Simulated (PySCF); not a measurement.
# From one method to the next for RbGe (quartet), part 2 of 4

PySCF 2.14.0; each run moves one setting of the base script, with the edits that it forces.

## (4) Wb97 (UKS)

Variant 2 changes functional: none (Hartree–Fock) → wb97; SCF type: UHF → UKS; step after the SCF: mp2 → analyze.

input.py

```python
from pyscf import gto, dft

mol = gto.M(
    atom='Rb 0 0 0; Ge 0 0 3.22',
    basis='jorge-dzp',
    charge=0,
    spin=3,
    verbose=4,
)
mf = dft.UKS(mol, xc='wb97')
mf.kernel()
mf.analyze()
print('orbital energies (hartree):', [e[max(0, n-3):n+3].round(4) for e, n in zip(mf.mo_energy, mol.nelec)])
```

Launch:

```console
$ OMP_NUM_THREADS=1 python input.py
```

Output:

```text
[... 37 set-up lines left out, the same as in an earlier log ...]
XC functionals = wb97
    J.-D. Chai and M. Head-Gordon.,  J. Chem. Phys. 128, 084106 (2008)
[... 11 set-up lines left out, the same as in an earlier log ...]
init E= -5009.39618991714
[... the frontier-level lines of each cycle are left out ...]

cycle= 1 E= -5016.98484141206  delta_E= -7.59  |g|= 1.58  |ddm|= 1.58
cycle= 2 E= -5017.0077865552  delta_E= -0.0229  |g|= 0.446  |ddm|= 0.339
cycle= 3 E= -5017.01902563174  delta_E= -0.0112  |g|= 0.242  |ddm|= 0.262
cycle= 4 E= -5017.02532974832  delta_E= -0.0063  |g|= 0.013  |ddm|= 0.0908
cycle= 5 E= -5017.02571202842  delta_E= -0.000382  |g|= 0.00552  |ddm|= 0.0522
cycle= 6 E= -5017.02598107124  delta_E= -0.000269  |g|= 0.00186  |ddm|= 0.0704
cycle= 7 E= -5017.02601464408  delta_E= -3.36e-05  |g|= 0.000609  |ddm|= 0.0281
cycle= 8 E= -5017.02601721822  delta_E= -2.57e-06  |g|= 0.000173  |ddm|= 0.00852
cycle= 9 E= -5017.02601732184  delta_E= -1.04e-07  |g|= 3.84e-05  |ddm|= 0.00142
cycle= 10 E= -5017.02601732538  delta_E= -3.55e-09  |g|= 7.69e-06  |ddm|= 0.000207
cycle= 11 E= -5017.02601732566  delta_E= -2.76e-10  |g|= 2.88e-06  |ddm|= 7.09e-05
Extra cycle  E= -5017.02601732567  delta_E= -1.73e-11  |g|= 1.78e-06  |ddm|= 1.4e-05
converged SCF energy = -5017.02601732567  <S^2> = 3.7506246  2S+1 = 4.0003123
**** SCF Summaries ****
Total Energy =                       -5017.026017325673820
Nuclear Repulsion Energy =             194.579446499776395
One-electron Energy =                -7365.990377362571962
Two-electron Energy =                 2154.384913537121520
Two-electron Coulomb Energy =         2333.487334875101624
DFT Exchange-Correlation Energy =     -179.102421337980275
**** MO energy ****
                             alpha | beta                alpha | beta
MO #1   energy= -542.142568841363  | -542.142402726328  occ= 1 | 1
MO #2   energy= -397.202178384615  | -397.199488234977  occ= 1 | 1
MO #3   energy= -71.6514491080948  | -71.6513134275915  occ= 1 | 1
MO #4   energy= -65.118778915354   | -65.1186184319727  occ= 1 | 1
MO #5   energy= -65.1187481031954  | -65.1186184319721  occ= 1 | 1
MO #6   energy= -65.1187481031947  | -65.1185646870869  occ= 1 | 1
MO #7   energy= -49.2533656224041  | -49.2522418492512  occ= 1 | 1
MO #8   energy= -43.866836550202   | -43.864434260975   occ= 1 | 1
MO #9   energy= -43.8663565949147  | -43.8638436597152  occ= 1 | 1
MO #10  energy= -43.8663565949143  | -43.8638436597148  occ= 1 | 1
MO #11  energy= -10.7966701069357  | -10.7965161945447  occ= 1 | 1
MO #12  energy= -8.42214805921613  | -8.42197872237595  occ= 1 | 1
MO #13  energy= -8.42212861065056  | -8.42194885606832  occ= 1 | 1
MO #14  energy= -8.42212861064977  | -8.4219488560676   occ= 1 | 1
MO #15  energy= -6.06733072848476  | -6.06476729712062  occ= 1 | 1
MO #16  energy= -4.28002075690017  | -4.27728608220811  occ= 1 | 1
MO #17  energy= -4.277990562373    | -4.27509058158464  occ= 1 | 1
MO #18  energy= -4.27799056237223  | -4.27509058158405  occ= 1 | 1
MO #19  energy= -4.1556602030959   | -4.1554177841289   occ= 1 | 1
MO #20  energy= -4.15566005005349  | -4.15541763072241  occ= 1 | 1
MO #21  energy= -4.15548214246119  | -4.15525399252479  occ= 1 | 1
MO #22  energy= -4.15548214246007  | -4.1552539925236   occ= 1 | 1
MO #23  energy= -4.15542497910343  | -4.15519636074887  occ= 1 | 1
MO #24  energy= -1.38718282221226  | -1.38580562461361  occ= 1 | 1
MO #25  energy= -1.1624190329783   | -1.15811267344116  occ= 1 | 1
MO #26  energy= -1.16170776709592  | -1.15732935716865  occ= 1 | 1
MO #27  energy= -1.16170776709551  | -1.15732935716748  occ= 1 | 1
MO #28  energy= -1.15993319788361  | -1.15539114457033  occ= 1 | 1
MO #29  energy= -1.15991156995566  | -1.15536980682728  occ= 1 | 1
MO #30  energy= -0.793690371088706 | -0.792919830225122 occ= 1 | 1
MO #31  energy= -0.793681995571849 | -0.792919830223773 occ= 1 | 1
MO #32  energy= -0.793681995570646 | -0.7911378663115   occ= 1 | 1
MO #33  energy= -0.516474941175387 | -0.414961680345015 occ= 1 | 1
MO #34  energy= -0.198685512600015 | 0.0208606746271816 occ= 1 | 0
MO #35  energy= -0.190802846191658 | 0.0462425904749053 occ= 1 | 0
MO #36  energy= -0.190802846191566 | 0.0462425904752393 occ= 1 | 0
MO #37  energy= -0.0142778564645896 | 0.0495924363836968 occ= 0 | 0
MO #38  energy= 0.0188734084645974 | 0.0665531865195572 occ= 0 | 0
MO #39  energy= 0.018873408464799  | 0.0665531865200893 occ= 0 | 0
MO #40  energy= 0.0370503628614722 | 0.0739582241455636 occ= 0 | 0
MO #41  energy= 0.071170201727865  | 0.118786608558135  occ= 0 | 0
MO #42  energy= 0.0746455774082369 | 0.12965711628268   occ= 0 | 0
MO #43  energy= 0.0746455774084997 | 0.129657116282946  occ= 0 | 0
MO #44  energy= 0.113124891725828  | 0.148290950033745  occ= 0 | 0
MO #45  energy= 0.377249164231542  | 0.377248672654231  occ= 0 | 0
MO #46  energy= 0.377250149462332  | 0.377250273874602  occ= 0 | 0
MO #47  energy= 0.381228328015171  | 0.383557649828706  occ= 0 | 0
MO #48  energy= 0.381228328016016  | 0.383557649829166  occ= 0 | 0
MO #49  energy= 0.388941150562396  | 0.389523319990776  occ= 0 | 0
MO #50  energy= 0.553970752190319  | 0.549214856448182  occ= 0 | 0
MO #51  energy= 0.697857663874842  | 0.704727803327583  occ= 0 | 0
MO #52  energy= 0.697857663874858  | 0.704727803328628  occ= 0 | 0
MO #53  energy= 0.762972813428964  | 0.763337812778528  occ= 0 | 0
MO #54  energy= 1.97550951389737   | 2.00621931663176   occ= 0 | 0
MO #55  energy= 1.97550951389799   | 2.0069339321689    occ= 0 | 0
MO #56  energy= 1.97559560599558   | 2.0069339321697    occ= 0 | 0
MO #57  energy= 1.97894034350391   | 2.01161296403312   occ= 0 | 0
MO #58  energy= 1.97897538323836   | 2.01163501420032   occ= 0 | 0
MO #59  energy= 9.66881536986638   | 9.66907685422387   occ= 0 | 0
MO #60  energy= 9.66903777490873   | 9.66930334257873   occ= 0 | 0
MO #61  energy= 9.66903777490885   | 9.66930334257912   occ= 0 | 0
MO #62  energy= 9.66964978292513   | 9.66992961074118   occ= 0 | 0
MO #63  energy= 9.66986178781865   | 9.67014197576651   occ= 0 | 0
MO #64  energy= 9.67097324947417   | 9.67127783207253   occ= 0 | 0
MO #65  energy= 9.670973249475     | 9.67127783207333   occ= 0 | 0
MO #66  energy= 18.6404912739672   | 18.6460020054499   occ= 0 | 0
MO #67  energy= 18.640491273968    | 18.6460020054507   occ= 0 | 0
MO #68  energy= 18.6779684801054   | 18.683033777422    occ= 0 | 0
MO #69  energy= 21.2065422773252   | 21.2068417359235   occ= 0 | 0
MO #70  energy= 21.2065422773257   | 21.2068417359241   occ= 0 | 0
MO #71  energy= 21.2402372451372   | 21.2404804411002   occ= 0 | 0
MO #72  energy= 29.3830826503601   | 29.3876962139281   occ= 0 | 0
MO #73  energy= 64.6691067973682   | 64.6694967100262   occ= 0 | 0
MO #74  energy= 119.921137884874   | 119.924301175877   occ= 0 | 0
MO #75  energy= 119.921137884876   | 119.924301175879   occ= 0 | 0
MO #76  energy= 119.953697761577   | 119.956680371871   occ= 0 | 0
MO #77  energy= 389.170526359131   | 389.175001088186   occ= 0 | 0
MO #78  energy= 1415.17060116611   | 1415.17081844207   occ= 0 | 0
MO #79  energy= 2670.60504159366   | 2670.60685692321   occ= 0 | 0

To work with the spin densities directly, `use mulliken_meta_spin()` only printing them here.

 ** Mulliken spin pop alpha/beta on meta-lowdin orthogonal AOs **
 ** Mulliken Spin Density (per AO)  **
spin_pop of  0 Rb 1s        0.00000
spin_pop of  0 Rb 2s        0.00000
spin_pop of  0 Rb 3s        0.00001
spin_pop of  0 Rb 4s        0.00022
spin_pop of  0 Rb 5s        0.10589
spin_pop of  0 Rb 6s        0.00310
spin_pop of  0 Rb 7s        0.00289
spin_pop of  0 Rb 8s        0.00049
spin_pop of  0 Rb 2px       0.00000
spin_pop of  0 Rb 2py       0.00000
spin_pop of  0 Rb 2pz       0.00000
spin_pop of  0 Rb 3px      -0.00000
spin_pop of  0 Rb 3py      -0.00000
spin_pop of  0 Rb 3pz       0.00001
spin_pop of  0 Rb 4px      -0.00003
spin_pop of  0 Rb 4py      -0.00003
spin_pop of  0 Rb 4pz      -0.00032
spin_pop of  0 Rb 5px       0.02173
spin_pop of  0 Rb 5py       0.02173
spin_pop of  0 Rb 5pz       0.00012
spin_pop of  0 Rb 6px       0.00018
spin_pop of  0 Rb 6py       0.00018
spin_pop of  0 Rb 6pz       0.00059
spin_pop of  0 Rb 7px       0.00048
spin_pop of  0 Rb 7py       0.00048
spin_pop of  0 Rb 7pz       0.00111
spin_pop of  0 Rb 3dxy     -0.00000
spin_pop of  0 Rb 3dyz     -0.00000
spin_pop of  0 Rb 3dz^2    -0.00000
spin_pop of  0 Rb 3dxz     -0.00000
spin_pop of  0 Rb 3dx2-y2   -0.00000
spin_pop of  0 Rb 4dxy      0.00000
spin_pop of  0 Rb 4dyz      0.00151
spin_pop of  0 Rb 4dz^2     0.00441
spin_pop of  0 Rb 4dxz      0.00151
spin_pop of  0 Rb 4dx2-y2    0.00000
spin_pop of  1 Ge 1s       -0.00000
spin_pop of  1 Ge 2s        0.00000
spin_pop of  1 Ge 3s        0.00001
spin_pop of  1 Ge 4s        0.01458
spin_pop of  1 Ge 5s       -0.00086
spin_pop of  1 Ge 6s       -0.00001
spin_pop of  1 Ge 7s       -0.00015
spin_pop of  1 Ge 8s       -0.00006
spin_pop of  1 Ge 2px       0.00000
spin_pop of  1 Ge 2py       0.00000
spin_pop of  1 Ge 2pz       0.00000
spin_pop of  1 Ge 3px       0.00007
spin_pop of  1 Ge 3py       0.00007
spin_pop of  1 Ge 3pz       0.00007
spin_pop of  1 Ge 4px       0.96957
spin_pop of  1 Ge 4py       0.96957
spin_pop of  1 Ge 4pz       0.86327
spin_pop of  1 Ge 5px       0.00561
spin_pop of  1 Ge 5py       0.00561
spin_pop of  1 Ge 5pz       0.00402
spin_pop of  1 Ge 6px       0.00002
spin_pop of  1 Ge 6py       0.00002
spin_pop of  1 Ge 6pz       0.00001
spin_pop of  1 Ge 7px       0.00085
spin_pop of  1 Ge 7py       0.00085
spin_pop of  1 Ge 7pz       0.00060
spin_pop of  1 Ge 3dxy     -0.00002
spin_pop of  1 Ge 3dyz     -0.00002
spin_pop of  1 Ge 3dz^2    -0.00002
spin_pop of  1 Ge 3dxz     -0.00002
spin_pop of  1 Ge 3dx2-y2   -0.00002
spin_pop of  1 Ge 4dxy      0.00002
spin_pop of  1 Ge 4dyz      0.00003
spin_pop of  1 Ge 4dz^2     0.00003
spin_pop of  1 Ge 4dxz      0.00003
spin_pop of  1 Ge 4dx2-y2    0.00002
spin_pop of  1 Ge 4f-3      0.00000
spin_pop of  1 Ge 4f-2     -0.00000
spin_pop of  1 Ge 4f-1     -0.00000
spin_pop of  1 Ge 4f+0     -0.00000
spin_pop of  1 Ge 4f+1     -0.00000
spin_pop of  1 Ge 4f+2     -0.00000
spin_pop of  1 Ge 4f+3      0.00000
 ** Mulliken Spin Density (per atom)  **
spin density of  0 Rb =      0.16626
spin density of  1 Ge =      2.83374
 ** Mulliken pop alpha/beta on meta-lowdin orthogonal AOs **
 ** Mulliken pop       alpha | beta **
pop of  0 Rb 1s        0.99906 | 0.99906
pop of  0 Rb 2s        0.99891 | 0.99891
pop of  0 Rb 3s        0.99824 | 0.99823
pop of  0 Rb 4s        0.99952 | 0.99931
pop of  0 Rb 5s        0.14763 | 0.04174
pop of  0 Rb 6s        0.00372 | 0.00062
pop of  0 Rb 7s        0.00325 | 0.00037
pop of  0 Rb 8s        0.00371 | 0.00322
pop of  0 Rb 2px       0.99990 | 0.99990
pop of  0 Rb 2py       0.99990 | 0.99990
pop of  0 Rb 2pz       0.99990 | 0.99990
pop of  0 Rb 3px       0.99998 | 0.99998
pop of  0 Rb 3py       0.99998 | 0.99998
pop of  0 Rb 3pz       0.99996 | 0.99995
pop of  0 Rb 4px       0.99984 | 0.99987
pop of  0 Rb 4py       0.99984 | 0.99987
pop of  0 Rb 4pz       0.99941 | 0.99973
pop of  0 Rb 5px       0.02174 | 0.00001
pop of  0 Rb 5py       0.02174 | 0.00001
pop of  0 Rb 5pz       0.00134 | 0.00122
pop of  0 Rb 6px       0.00028 | 0.00011
pop of  0 Rb 6py       0.00028 | 0.00011
pop of  0 Rb 6pz       0.00072 | 0.00013
pop of  0 Rb 7px       0.00052 | 0.00004
pop of  0 Rb 7py       0.00052 | 0.00004
pop of  0 Rb 7pz       0.00120 | 0.00009
pop of  0 Rb 3dxy      0.99998 | 0.99998
pop of  0 Rb 3dyz      0.99998 | 0.99998
pop of  0 Rb 3dz^2     0.99998 | 0.99998
pop of  0 Rb 3dxz      0.99998 | 0.99998
pop of  0 Rb 3dx2-y2    0.99998 | 0.99998
pop of  0 Rb 4dxy      0.00002 | 0.00002
pop of  0 Rb 4dyz      0.00163 | 0.00012
pop of  0 Rb 4dz^2     0.00533 | 0.00091
pop of  0 Rb 4dxz      0.00163 | 0.00012
pop of  0 Rb 4dx2-y2    0.00002 | 0.00002
pop of  1 Ge 1s        0.99943 | 0.99943
pop of  1 Ge 2s        0.99934 | 0.99934
pop of  1 Ge 3s        0.99935 | 0.99934
pop of  1 Ge 4s        0.96095 | 0.94638
pop of  1 Ge 5s        0.00323 | 0.00409
pop of  1 Ge 6s        0.00027 | 0.00028
pop of  1 Ge 7s        0.00068 | 0.00082
pop of  1 Ge 8s        0.00154 | 0.00160
pop of  1 Ge 2px       0.99991 | 0.99991
pop of  1 Ge 2py       0.99991 | 0.99991
pop of  1 Ge 2pz       0.99991 | 0.99991
pop of  1 Ge 3px       0.99991 | 0.99984
pop of  1 Ge 3py       0.99991 | 0.99984
pop of  1 Ge 3pz       0.99990 | 0.99983
pop of  1 Ge 4px       0.96967 | 0.00010
pop of  1 Ge 4py       0.96967 | 0.00010
pop of  1 Ge 4pz       0.86868 | 0.00542
pop of  1 Ge 5px       0.00570 | 0.00009
pop of  1 Ge 5py       0.00570 | 0.00009
pop of  1 Ge 5pz       0.00415 | 0.00013
pop of  1 Ge 6px       0.00002 | 0.00001
pop of  1 Ge 6py       0.00002 | 0.00001
pop of  1 Ge 6pz       0.00002 | 0.00001
pop of  1 Ge 7px       0.00092 | 0.00007
pop of  1 Ge 7py       0.00092 | 0.00007
pop of  1 Ge 7pz       0.00067 | 0.00007
pop of  1 Ge 3dxy      0.99998 | 1.00000
pop of  1 Ge 3dyz      0.99996 | 0.99998
pop of  1 Ge 3dz^2     0.99994 | 0.99996
pop of  1 Ge 3dxz      0.99996 | 0.99998
pop of  1 Ge 3dx2-y2    0.99998 | 1.00000
pop of  1 Ge 4dxy      0.00002 | 0.00000
pop of  1 Ge 4dyz      0.00003 | 0.00000
pop of  1 Ge 4dz^2     0.00004 | 0.00002
pop of  1 Ge 4dxz      0.00003 | 0.00000
pop of  1 Ge 4dx2-y2    0.00002 | 0.00000
pop of  1 Ge 4f-3      0.00000 | 0.00000
pop of  1 Ge 4f-2      0.00000 | 0.00000
pop of  1 Ge 4f-1      0.00000 | 0.00000
pop of  1 Ge 4f+0      0.00000 | 0.00000
pop of  1 Ge 4f+1      0.00000 | 0.00000
pop of  1 Ge 4f+2      0.00000 | 0.00000
pop of  1 Ge 4f+3      0.00000 | 0.00000
In total            36.00000 | 33.00000
 ** Mulliken atomic charges   ( Nelec_alpha | Nelec_beta ) **
charge of  0Rb =      0.74700  (    18.20963     18.04337 )
charge of  1Ge =     -0.74700  (    17.79037     14.95663 )
Dipole moment(X, Y, Z, Debye):  0.00000, -0.00000, -11.51561
orbital energies (hartree): [array([-0.1987, -0.1908, -0.1908, -0.0143,  0.0189,  0.0189]), array([-0.7929, -0.7911, -0.415 ,  0.0209,  0.0462,  0.0462])]
```

Wall time 8 s (1 thread of Intel Xeon 6975P-C, shared host).

Outcome: E(SCF) = -5017.026017 Eh, 11 cycles, ⟨S²⟩ = 3.751, μ = 11.52 D.

## (5) TDA

Variant 3 changes step after the SCF: mp2 → tda; number of roots: none → 5.

input.py

```python
from pyscf import gto, scf, tdscf

mol = gto.M(
    atom='Rb 0 0 0; Ge 0 0 3.22',
    basis='jorge-dzp',
    charge=0,
    spin=3,
    verbose=4,
)
mf = scf.UHF(mol)
mf.kernel()
td = tdscf.TDA(mf)
td.nstates = 5
td.kernel()
td.analyze()
mf.dip_moment()
print('orbital energies (hartree):', [e[max(0, n-3):n+3].round(4) for e, n in zip(mf.mo_energy, mol.nelec)])
```

Launch:

```console
$ OMP_NUM_THREADS=1 python input.py
```

Output:

```text
[... 36 set-up lines left out, the same as in an earlier log ...]
init E= -5005.57485255431
[... the frontier-level lines of each cycle are left out ...]

cycle= 1 E= -5013.31470374363  delta_E= -7.74  |g|= 0.743  |ddm|= 1.54
cycle= 2 E= -5013.33483747289  delta_E= -0.0201  |g|= 0.182  |ddm|= 0.337
cycle= 3 E= -5013.33964642267  delta_E= -0.00481  |g|= 0.0707  |ddm|= 0.173
cycle= 4 E= -5013.34113785634  delta_E= -0.00149  |g|= 0.0139  |ddm|= 0.0684
cycle= 5 E= -5013.3420137406  delta_E= -0.000876  |g|= 0.00742  |ddm|= 0.0837
cycle= 6 E= -5013.34240046938  delta_E= -0.000387  |g|= 0.00223  |ddm|= 0.0824
cycle= 7 E= -5013.34242926129  delta_E= -2.88e-05  |g|= 0.000529  |ddm|= 0.0296
cycle= 8 E= -5013.3424303792  delta_E= -1.12e-06  |g|= 0.000249  |ddm|= 0.00501
cycle= 9 E= -5013.34243053997  delta_E= -1.61e-07  |g|= 9.65e-05  |ddm|= 0.00133
cycle= 10 E= -5013.34243058248  delta_E= -4.25e-08  |g|= 3.24e-05  |ddm|= 0.000693
cycle= 11 E= -5013.34243058887  delta_E= -6.39e-09  |g|= 7.62e-06  |ddm|= 0.000338
cycle= 12 E= -5013.34243058917  delta_E= -2.98e-10  |g|= 2.04e-06  |ddm|= 8.02e-05
Extra cycle  E= -5013.34243058917  delta_E= -3.64e-12  |g|= 1.14e-06  |ddm|= 6.77e-06
converged SCF energy = -5013.34243058917  <S^2> = 3.7524856  2S+1 = 4.0012426

******** <class 'pyscf.tdscf.uhf.TDA'> for <class 'pyscf.scf.uhf.UHF'> ********
nstates = 5
deg_eia_thresh = 1.000e-03
wfnsym = None
conv_tol = 1e-05
eigh lindep = 1e-12
eigh level_shift = 0
eigh max_cycle = 100

Excitation energies (eV)
[2.07225264 2.07225264 2.29965855 3.15320599 3.15320599]

** Excitation energies and oscillator strengths **
Excited State   1:      2.07225 eV    598.31 nm  f=0.0353
      36a ->   37a      0.86559
      36a ->   40a      0.39867
      36a ->   44a      0.27673
Excited State   2:      2.07225 eV    598.31 nm  f=0.0353
      35a ->   37a      0.86559
      35a ->   40a      0.39867
      35a ->   44a      0.27673
Excited State   3:      2.29966 eV    539.14 nm  f=0.1088
      34a ->   37a      0.87845
      34a ->   40a      0.37916
      34a ->   44a      0.24423
Excited State   4:      3.15321 eV    393.20 nm  f=0.0000
      35a ->   39a     -0.63390
      35a ->   42a     -0.23486
      35a ->   43a     -0.18656
      36a ->   38a      0.63390
      36a ->   42a      0.18656
      36a ->   43a     -0.23486
Excited State   5:      3.15321 eV    393.20 nm  f=0.0000
      35a ->   38a     -0.63390
      35a ->   42a     -0.18656
      35a ->   43a      0.23486
      36a ->   39a     -0.63390
      36a ->   42a     -0.23486
      36a ->   43a     -0.18656

** Transition electric dipole moments (AU) **
state          X           Y           Z        Dip. S.      Osc.
  1         0.5279      0.6462     -0.0000      0.6962      0.0353
  2         0.6462     -0.5279      0.0000      0.6962      0.0353
  3        -0.0000      0.0000      1.3896      1.9309      0.1088
  4         0.0000     -0.0000     -0.0000      0.0000      0.0000
  5         0.0000      0.0000      0.0000      0.0000      0.0000

** Transition velocity dipole moments (imaginary part, AU) **
state          X           Y           Z        Dip. S.      Osc.
  1         0.0398      0.0487     -0.0000      0.0040      0.0346
  2         0.0487     -0.0398      0.0000      0.0040      0.0346
  3        -0.0000      0.0000      0.1119      0.0125      0.0988
  4         0.0000     -0.0000     -0.0000      0.0000      0.0000
  5         0.0000      0.0000      0.0000      0.0000      0.0000

** Transition magnetic dipole moments (imaginary part, AU) **
state          X           Y           Z
  1         0.2214     -0.1809     -0.0000
  2        -0.1809     -0.2214      0.0000
  3         0.0000      0.0000      0.0000
  4         0.0000     -0.0000      0.0000
  5        -0.0000     -0.0000     -0.0000
Dipole moment(X, Y, Z, Debye): -0.00000,  0.00000, -11.63751
orbital energies (hartree): [array([-0.2069, -0.2008, -0.2008, -0.0128,  0.0204,  0.0204]), array([-0.8325, -0.8291, -0.3576, -0.0132,  0.0172,  0.0172])]
```

Wall time 7.2 s (1 thread of Intel Xeon 6975P-C, shared host).

Result: E(SCF) = -5013.342431 Eh (no change), 12 cycles, ⟨S²⟩ = 3.752, μ = 11.64 D, excitations 2.07, 2.07, 2.30, 3.15, 3.15 eV.

Spectrum from the printed roots.

```tsv
excitation energy (eV)	relative intensity
2.07	65
2.30	100
```

(Part 2 of 4 ends here.)
